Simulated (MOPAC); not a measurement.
# GaF (SMILES [F][Ga]): PM6

Aim: the adiabatic ionisation energy of GaF at PM6, from 2 runs. 

The results are computed with MOPAC 23.2.5.

1 further run of the same task is left out (set aside as unsound or not needed).

## Step 1: The molecule

The species is GaF (2 atoms), meant as a singlet with charge 0. SMILES: `[F][Ga]`. All atoms were displaced at random from a relaxed shape. The run starts from this shape.

Bond lengths: F1–Ga2 1.809 Å.

## Step 2: A structure relaxation at PM6

File run.mop:

```
PM6 GRADIENTS CHARGE=0 GNORM=0.01 MULLIK CYCLES=300 DISP EF AUX(PRECISION=6) THREADS=1
FGa

F      0.007305 1     0.007786 1    -0.016319 1
Ga     0.013062 1    -0.008740 1     1.792732 1
```

Launch:

```console
$ mopac run.mop
```

run.out:

```text
MOPAC v23.2.5
PM6 CALCULATION RESULTS
[...]
 *  GNORM      - EXIT WHEN GRADIENT NORM DROPS BELOW 0.010
[...]
           Empirical Formula: F Ga  =     2 atoms
      MOLECULAR POINT GROUP   :   C*v
[...]
 CYCLE:     1 TIME:   0.008 TIME LEFT:  2.00D  GRAD.:    30.386 HEAT: -59.00153
[...]
 CYCLE:     5 TIME:   0.000 TIME LEFT:  2.00D  GRAD.:     0.007 HEAT: -59.41605
[...]
     SCF FIELD WAS ACHIEVED
[...]
                              SUM =        -59.41605 KCAL/MOL = FINAL HEAT OF FORMATION
          TOTAL ENERGY            =       -531.57589 EV
          ELECTRONIC ENERGY       =       -673.37131 EV
          CORE-CORE REPULSION     =        141.79543 EV
          COSMO AREA              =         71.66 SQUARE ANGSTROMS
          COSMO VOLUME            =         54.61 CUBIC ANGSTROMS
          GRADIENT NORM           =          0.00688          =       0.00486 PER ATOM
          IONIZATION POTENTIAL    =         11.224546 EV
          HOMO LUMO ENERGIES (EV) =        -11.225 -0.074
          NO. OF FILLED LEVELS    =          5
          MOLECULAR WEIGHT        =         88.7334         POINT GROUP:  C*v
[...]
                             CARTESIAN COORDINATES
   1    F        0.007334632     0.007662644     0.002495593
   2   Ga        0.013032368    -0.008616644     1.773917407
           Empirical Formula: F Ga  =     2 atoms
      MOLECULAR POINT GROUP   :   C*v
[...]
              NET ATOMIC CHARGES AND DIPOLE CONTRIBUTIONS
  ATOM NO.   TYPE          CHARGE      No. of ELECS.   s-Pop       p-Pop
    1          F          -0.515586        7.5156     1.96254     5.55305
    2         Ga           0.515586        2.4844     1.93877     0.54565
 DIPOLE           X         Y         Z       TOTAL
 POINT-CHG.     0.014    -0.040     4.387     4.387
 HYBRID        -0.005     0.016    -1.689     1.689
 SUM            0.009    -0.025     2.698     2.698
[...]
 * JOB ENDED NORMALLY *
[...]
```

Wall time 0.06 s (1 thread of Arm Neoverse N1, shared host).

Steps, from the record of the run:

| step | energy from the first frame kept (eV) | largest force (eV/Å) |
| --- | --- | --- |
| 0 | 0.0000 | 0.9317 |
| 1 | -0.0144 | 0.4452 |
| 2 | -0.0180 | 0.0330 |
| 3 | -0.0180 | 0.0022 |
| 4 | -0.0180 | 0.0002 |

After the run. Bond lengths: F1–Ga2 1.772 Å.

## Step 3: The doublet cation: a geometry optimisation at PM6

File mol.mop:

```
CYCLES=300 UHF GNORM=0.05 DISP DOUBLET CHARGE=1 PM6 AUX(PRECISION=9) THREADS=1
FGa charge 1

F      0.007335 +1     0.007663 +1     0.002496 +1
Ga     0.013032 +1    -0.008617 +1     1.773917 +1
```

Launch:

```console
$ mopac mol.mop
```

mol.out:

```text
MOPAC v23.2.5
PM6 CALCULATION RESULTS
[...]
 *  GNORM      - EXIT WHEN GRADIENT NORM DROPS BELOW 0.050
[...]
           Empirical Formula: F Ga  =     2 atoms
      MOLECULAR POINT GROUP   :   C*v
[...]
 CYCLE:     1 TIME:   0.004 TIME LEFT:  2.00D  GRAD.:    34.990 HEAT:  195.6306
[...]
 CYCLE:     5 TIME:   0.004 TIME LEFT:  2.00D  GRAD.:     0.018 HEAT:  195.0307
[...]
     SCF FIELD WAS ACHIEVED
[...]
                              SUM =        195.03075 KCAL/MOL = FINAL HEAT OF FORMATION
          TOTAL ENERGY            =       -520.54203 EV
          ELECTRONIC ENERGY       =       -665.28656 EV
          CORE-CORE REPULSION     =        144.74454 EV
          COSMO AREA              =         71.23 SQUARE ANGSTROMS
          COSMO VOLUME            =         54.14 CUBIC ANGSTROMS
          GRADIENT NORM           =          0.01807          =       0.01278 PER ATOM
          IONIZATION POTENTIAL    =         18.558413 EV
          ALPHA SOMO LUMO (EV)    =        -18.558 -7.124
          BETA  SOMO LUMO (EV)    =        -22.603-10.851
          NO. OF ALPHA ELECTRONS  =          5
          NO. OF BETA  ELECTRONS  =          4
          MOLECULAR WEIGHT        =         88.7334         POINT GROUP:  C*v
[...]
                             CARTESIAN COORDINATES
   1    F        0.007369991     0.007518150     0.025698429
   2   Ga        0.012997009    -0.008472150     1.750714571
           Empirical Formula: F Ga  =     2 atoms
      MOLECULAR POINT GROUP   :   C*v
[...]
              NET ATOMIC CHARGES AND DIPOLE CONTRIBUTIONS
  ATOM NO.   TYPE          CHARGE      No. of ELECS.   s-Pop       p-Pop
    1          F          -0.086712        7.0867     1.96806     5.11865
    2         Ga           1.086712        1.9133     1.48221     0.43108
 DIPOLE           X         Y         Z       TOTAL
 POINT-CHG.     0.008    -0.023     2.492     2.493
 HYBRID         0.001    -0.002     0.236     0.236
 SUM            0.009    -0.025     2.729     2.729
[...]
                    (S**2)  =    0.755116
[...]
 * JOB ENDED NORMALLY *
[...]
```

Run time: 0.06 s. Hardware: 1 thread of Arm Neoverse N1, shared host.

The path in brief:

| step | energy from the first frame kept (eV) | largest force (eV/Å) |
| --- | --- | --- |
| 0 | 0.0000 | 1.0729 |
| 1 | -0.0228 | 0.4242 |
| 2 | -0.0260 | 0.0514 |
| 3 | -0.0260 | 0.0046 |
| 4 | -0.0260 | 0.0006 |

After the run. Bond lengths: F1–Ga2 1.725 Å.

## Step 4: Results

At PM6:

| quantity | value |
| --- | --- |
| run 1, PM6: total energy at the end | -19.53505 Eh |
| run 1, PM6: dipole moment | 2.70 D |
| run 1, PM6: HOMO energy | -11.22 eV |
| run 1, PM6: LUMO energy | -0.07 eV |
| run 1, PM6: HOMO–LUMO gap | 11.15 eV |
| run 1, PM6: bond length | 1.772 Å |
| run 1, PM6: heat of formation | -59.4 kcal/mol |
| doublet cation: total energy at the end | -19.12957 Eh |
| doublet cation: HOMO energy (over α and β) | -18.56 eV |
| doublet cation: bond length | 1.725 Å |
| doublet cation: heat of formation | 195.0 kcal/mol |
| doublet cation: ⟨S²⟩ | 0.755 |
| adiabatic ionisation energy (to the doublet cation, no zero-point term) | 11.034 eV |

The adiabatic ionisation energy (to the doublet cation, no zero-point term) is 11.03 eV (1065 kJ/mol). The optimisation (run 1, PM6) took 4 steps and changed the energy by -0.018 eV. The optimisation (doublet cation) took 4 steps and changed the energy by -0.026 eV.
